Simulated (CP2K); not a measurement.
# GaSiH3S (SMILES [SiH2]1[S][GaH]1): GFN1-xTB

Aim: the energy change on altering one bond length of GaSiH3S at GFN1-xTB, from 2 runs. 

The calculation is run with CP2K 2026.2.

3 further runs of the same task are left out: 1 that didn't finish, 2 set aside as unsound or not needed.

## Step 1: The system as given

GaSiH3S has 6 atoms, charge 0, and is taken as a singlet. SMILES: `[SiH2]1[S][GaH]1`. Geometry: a rough force-field guess.

Bond lengths: Si1–S2 2.079 Å, Si1–Ga3 1.786 Å, S2–Ga3 2.273 Å, Si1–H4 1.430 Å, Si1–H5 1.508 Å, Ga3–H6 1.676 Å. Angles: Si1–S2–Ga3 48.2°, S2–Si1–Ga3 71.6°, Si1–Ga3–S2 60.2°, S2–Si1–H4 110.6°, S2–Si1–H5 111.3°, Ga3–Si1–H4 177.1°, Ga3–Si1–H5 71.3°, Si1–Ga3–H6 61.1°, S2–Ga3–H6 68.0°, H4–Si1–H5 105.9°.

## Step 2: A single-point energy at GFN1-xTB

Input file molecule.xyz:

```xyz
6

Si    -0.436400    -0.021300    -0.185600
S      1.220500    -1.270400    -0.057700
Ga     0.908000     0.898600     0.546300
H     -1.529900    -0.698700    -0.811300
H     -0.149100     1.182600    -1.046500
H      0.029000    -0.154900     1.508700
```

Input file job.inp:

```
&GLOBAL
    PROJECT job
    RUN_TYPE ENERGY
    PRINT_LEVEL MEDIUM
&END GLOBAL

&FORCE_EVAL
    METHOD Quickstep
    &DFT
        # Quickstep
        &QS
            METHOD XTB
            EPS_DEFAULT 1.0E-10
            &XTB
                GFN_TYPE 1
                CHECK_ATOMIC_CHARGES F
            &END XTB
        &END QS
        # isolated system
        &POISSON
            PERIODIC NONE
            POISSON_SOLVER ANALYTIC
        &END POISSON
        # SCF settings
        &SCF
            SCF_GUESS ATOMIC
            EPS_SCF 1.0E-06
            MAX_SCF 30
            &OT
                MINIMIZER DIIS
                PRECONDITIONER FULL_ALL
            &END OT
            &OUTER_SCF
                EPS_SCF 1.0E-06
                MAX_SCF 8
            &END OUTER_SCF
        &END SCF
        &PRINT
            &MOMENTS
                PERIODIC F
                REFERENCE COM
                MAX_MOMENT 1
            &END MOMENTS
            &MO_CUBES
                NLUMO 1
                NHOMO -1
                WRITE_CUBE F
            &END MO_CUBES
            &HIRSHFELD OFF
            &END HIRSHFELD
        &END PRINT
    &END DFT
    &SUBSYS
        # vacuum box
        &CELL
            ABC 14.8 14.5 14.6
            PERIODIC NONE
        &END CELL
        &TOPOLOGY
            COORD_FILE_NAME molecule.xyz
            COORD_FILE_FORMAT XYZ
            &CENTER_COORDINATES
            &END CENTER_COORDINATES
        &END TOPOLOGY
    &END SUBSYS
&END FORCE_EVAL
```

Command:

```
$ OMP_NUM_THREADS=1 cp2k.psmp -i job.inp > job.out 2>&1
```

What it wrote:

```text
CP2K| version string:                                       CP2K version 2026.2
[...]
 GLOBAL| Method name                                                        CP2K
[...]
 GLOBAL| Run type                                                         ENERGY
[...]
                             - Atoms:                                          6
[...]
                             - Spherical basis functions:                     33
[...]
 Number of electrons:                                                         16
[...]
     1 OT DIIS     0.15E+00    0.0     0.08976155        -8.0536562894 -8.05E+00
[...]
    12 OT DIIS     0.15E+00    0.0     0.00000063        -8.1217425281 -5.28E-11
  *** SCF run converged in    12 steps ***
[...]
 TB_DIPOLE| Moment [Debye]         -1.28690608       2.30948743       0.44107333
 TB_DIPOLE| Derivative [a.u.]       0.00000000       0.00000000       0.00000000
[...]
 ENERGY| Total FORCE_EVAL ( QS ) energy [hartree]             -8.121742528119730
[...]
```

It took 0.66 s on 1 thread of Arm Neoverse N1, shared host; peak memory 0.15 GiB.

## Step 3: The distorted shape, same level

Input file molecule.xyz:

```xyz
6

Si    -0.217707     0.114176    -0.060464
S      1.439193    -1.134924     0.067436
Ga     1.126693     1.034076     0.671436
H     -1.529900    -0.698700    -0.811300
H      0.069593     1.318076    -0.921364
H      0.247693    -0.019424     1.633836
```

Input file gas.inp:

```
&FORCE_EVAL
 METHOD Quickstep
 &DFT
  &QS
   METHOD XTB
   EPS_DEFAULT 1.0E-10
   &XTB
    GFN_TYPE 1
    CHECK_ATOMIC_CHARGES F
   &END XTB
  &END QS
  &POISSON
   PERIODIC NONE
   POISSON_SOLVER ANALYTIC
  &END POISSON
  &SCF
   SCF_GUESS ATOMIC
   EPS_SCF 1.0E-06
   MAX_SCF 30
   &OT
    MINIMIZER DIIS
    PRECONDITIONER FULL_ALL
   &END OT
   &OUTER_SCF
    EPS_SCF 1.0E-06
    MAX_SCF 8
   &END OUTER_SCF
  &END SCF
  &PRINT
   &MOMENTS
    PERIODIC F
    REFERENCE COM
    MAX_MOMENT 1
   &END MOMENTS
   &MO_CUBES
    NLUMO 1
    NHOMO -1
    WRITE_CUBE F
   &END MO_CUBES
   &HIRSHFELD OFF
   &END HIRSHFELD
  &END PRINT
 &END DFT
 &SUBSYS
  &CELL
   ABC 15 14.5 14.6
   PERIODIC NONE
  &END CELL
  &TOPOLOGY
   COORD_FILE_NAME molecule.xyz
   COORD_FILE_FORMAT XYZ
   &CENTER_COORDINATES
   &END CENTER_COORDINATES
  &END TOPOLOGY
 &END SUBSYS
&END FORCE_EVAL
&GLOBAL
 PROJECT gas
 RUN_TYPE ENERGY
 PRINT_LEVEL MEDIUM
&END GLOBAL
```

Command:

```
$ OMP_NUM_THREADS=1 cp2k.psmp -i gas.inp > gas.out 2>&1
```

What it wrote:

```text
CP2K| version string:                                       CP2K version 2026.2
[...]
 GLOBAL| Method name                                                        CP2K
[...]
 GLOBAL| Run type                                                         ENERGY
[...]
                             - Atoms:                                          6
[...]
                             - Spherical basis functions:                     33
[...]
 Number of electrons:                                                         16
[...]
     1 OT DIIS     0.15E+00    0.0     0.08942450        -8.0443408857 -8.04E+00
[...]
    12 OT DIIS     0.15E+00    0.0     0.00000069        -8.1121624617 -6.13E-11
  *** SCF run converged in    12 steps ***
[...]
 TB_DIPOLE| Moment [Debye]         -0.94868011       2.51583679       0.63467751
 TB_DIPOLE| Derivative [a.u.]       0.00000000       0.00000000       0.00000000
[...]
 ENERGY| Total FORCE_EVAL ( QS ) energy [hartree]             -8.112162461721221
[...]
```

Run time: 0.67 s. Hardware: 1 thread of Arm Neoverse N1, shared host; peak memory 0.15 GiB.

## Step 4: What came out

At GFN1-xTB:

| quantity | value |
| --- | --- |
| first shape: total energy | -8.12174 Eh |
| first shape: dipole moment (from atomic charges alone) | 2.68 D |
| first shape: HOMO energy | -9.48 eV |
| first shape: dispersion energy | -5.36 kJ/mol |
| distorted shape: total energy | -8.11216 Eh |
| distorted shape: dipole moment (from atomic charges alone) | 2.76 D |
| distorted shape: HOMO energy | -9.54 eV |
| distorted shape: dispersion energy | -5.40 kJ/mol |
| energy change with the Si1–H4 bond stretched from 1.430 to 1.717 Å | 0.261 eV |

In words: With the Si1–H4 bond stretched from 1.430 to 1.717 Å the energy rises by 0.26 eV (6.0 kcal/mol). The first shape isn't relaxed at this level, so the change isn't measured from a minimum. The dipole (first shape) comes from point charges on the atoms alone, without atomic dipoles, so it is partial. The dipole (distorted shape) comes from point charges on the atoms alone, without atomic dipoles, so it is partial.
